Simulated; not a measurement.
A first try at a rigid torsion scan of F3H2Si2, SMILES F[Si](F)(F)[SiH2], using the program's Python interface.

Typed at the interpreter:
```pycon
>>> import dft as az
>>> from ase import Atoms
>>> SETTINGS = {
...     "basis": "def2-SVP",
...     "xc": "r2scan",
...     "dispersion": "d4",
...     "fmax": 0.02,
... }
>>> atoms = Atoms(["F", "Si", "F", "F", "Si", "H", "H"], positions=[
...     (0.5928, -1.1601, 1.7964),
...     (0.3489, -0.8437, 0.214),
...     (-0.8422, -1.7981, -0.3495),
...     (1.797, -1.202, -0.5373),
...     (-0.1664, 1.3613, -0.1607),
...     (-1.3963, 1.8394, 0.5718),
...     (-0.2725, 1.735, -1.5804),
... ])
>>> # relax first, so that the scan starts from a minimum
>>> first = az.Crystal.molecule_from_ase(atoms).calculation()
>>> first = first.basis(gaussian=SETTINGS["basis"])
>>> first = first.functional(SETTINGS["xc"], dispersion=SETTINGS["dispersion"])
>>> first = first.relax(force_tolerance=SETTINGS["fmax"], max_steps=30)
>>> atoms.positions = first.run(threads=1, backend="cpu").report["positions_ang"]
>>> start = atoms.get_dihedral(0, 1, 4, 5)
>>> energies = {}
>>> for turn in range(0, 360, 40):
...     turned = atoms.copy()
...     turned.set_dihedral(0, 1, 4, 5, start + turn, indices=[4, 5, 6])
...     setup = (
...         az.Crystal.molecule_from_ase(turned).calculation()
...         .basis(gaussian=SETTINGS["basis"])
...         .functional(SETTINGS["xc"], dispersion=SETTINGS["dispersion"])
...     )
...     energies[round((start + turn) % 360)] = setup.run(threads=1, backend="cpu").report["free_energy_ev"]
...
>>> floor = min(energies.values())
>>> print("dihedral F0-Si1-Si4-H5 (deg)   E - E(min) (kcal/mol)")
dihedral F0-Si1-Si4-H5 (deg)   E - E(min) (kcal/mol)
>>> for angle, e in sorted(energies.items()):
...     print(f"{angle:8d} {23.060548 * (e - floor):14.3f}  " + "#" * int(30 * (e - floor) / max(max(energies.values()) - floor, 1e-9)))
...
      24          0.839  ##############################
      64          0.371  #############
     104          0.743  ##########################
     144          0.747  ##########################
     184          0.373  #############
     224          0.837  #############################
     264          0.620  ######################
     304          0.000
     344          0.618  ######################
```

The session ran to its end, but the result can't be trusted. Why?

The fault: an open-shell molecule is run without spin. The correction:

```diff
--- before
+++ after
@@
 first = first.functional(SETTINGS["xc"], dispersion=SETTINGS["dispersion"])
-first = first.relax(force_tolerance=SETTINGS["fmax"], max_steps=30)
+first = first.spin("collinear", total=1)
+first = first.relax(force_tolerance=SETTINGS["fmax"], max_steps=80)
 atoms.positions = first.run(threads=1, backend="cpu").report["positions_ang"]
@@
         .functional(SETTINGS["xc"], dispersion=SETTINGS["dispersion"])
+        .spin("collinear", total=1)
     )
```

At the Python prompt:
```pycon
[earlier lines as before]
>>> first = first.spin("collinear", total=1)
>>> first = first.relax(force_tolerance=SETTINGS["fmax"], max_steps=80)
>>> atoms.positions = first.run(threads=1, backend="cpu").report["positions_ang"]
>>> start = atoms.get_dihedral(0, 1, 4, 5)
>>> energies = {}
>>> for turn in range(0, 360, 40):
...     turned = atoms.copy()
...     turned.set_dihedral(0, 1, 4, 5, start + turn, indices=[4, 5, 6])
...     setup = (
...         az.Crystal.molecule_from_ase(turned).calculation()
...         .basis(gaussian=SETTINGS["basis"])
...         .functional(SETTINGS["xc"], dispersion=SETTINGS["dispersion"])
...         .spin("collinear", total=1)
...     )
...     energies[round((start + turn) % 360)] = setup.run(threads=1, backend="cpu").report["free_energy_ev"]
...
>>> floor = min(energies.values())
>>> print("dihedral F0-Si1-Si4-H5 (deg)   E - E(min) (kcal/mol)")
dihedral F0-Si1-Si4-H5 (deg)   E - E(min) (kcal/mol)
>>> for angle, e in sorted(energies.items()):
...     print(f"{angle:8d} {23.060548 * (e - floor):14.3f}  " + "#" * int(30 * (e - floor) / max(max(energies.values()) - floor, 1e-9)))
...
      25          0.826  ##############################
      65          0.384  #############
     105          0.702  #########################
     145          0.706  #########################
     185          0.385  #############
     225          0.824  #############################
     265          0.596  #####################
     305          0.000
     345          0.594  #####################
```

Caveats:
- The scan is rigid and the energies are electronic, in a modest basis. With rigid groups the curve can differ much from the relaxed path, the start wasn't checked as a minimum of this torsion, and equivalent turns needn't return to the same energy.
- The species is open-shell (spin multiplicity 2).
- Hardware and time: 2.1 min on 1 thread of Arm Neoverse V1 (shared host), peak memory 0.27 GiB.
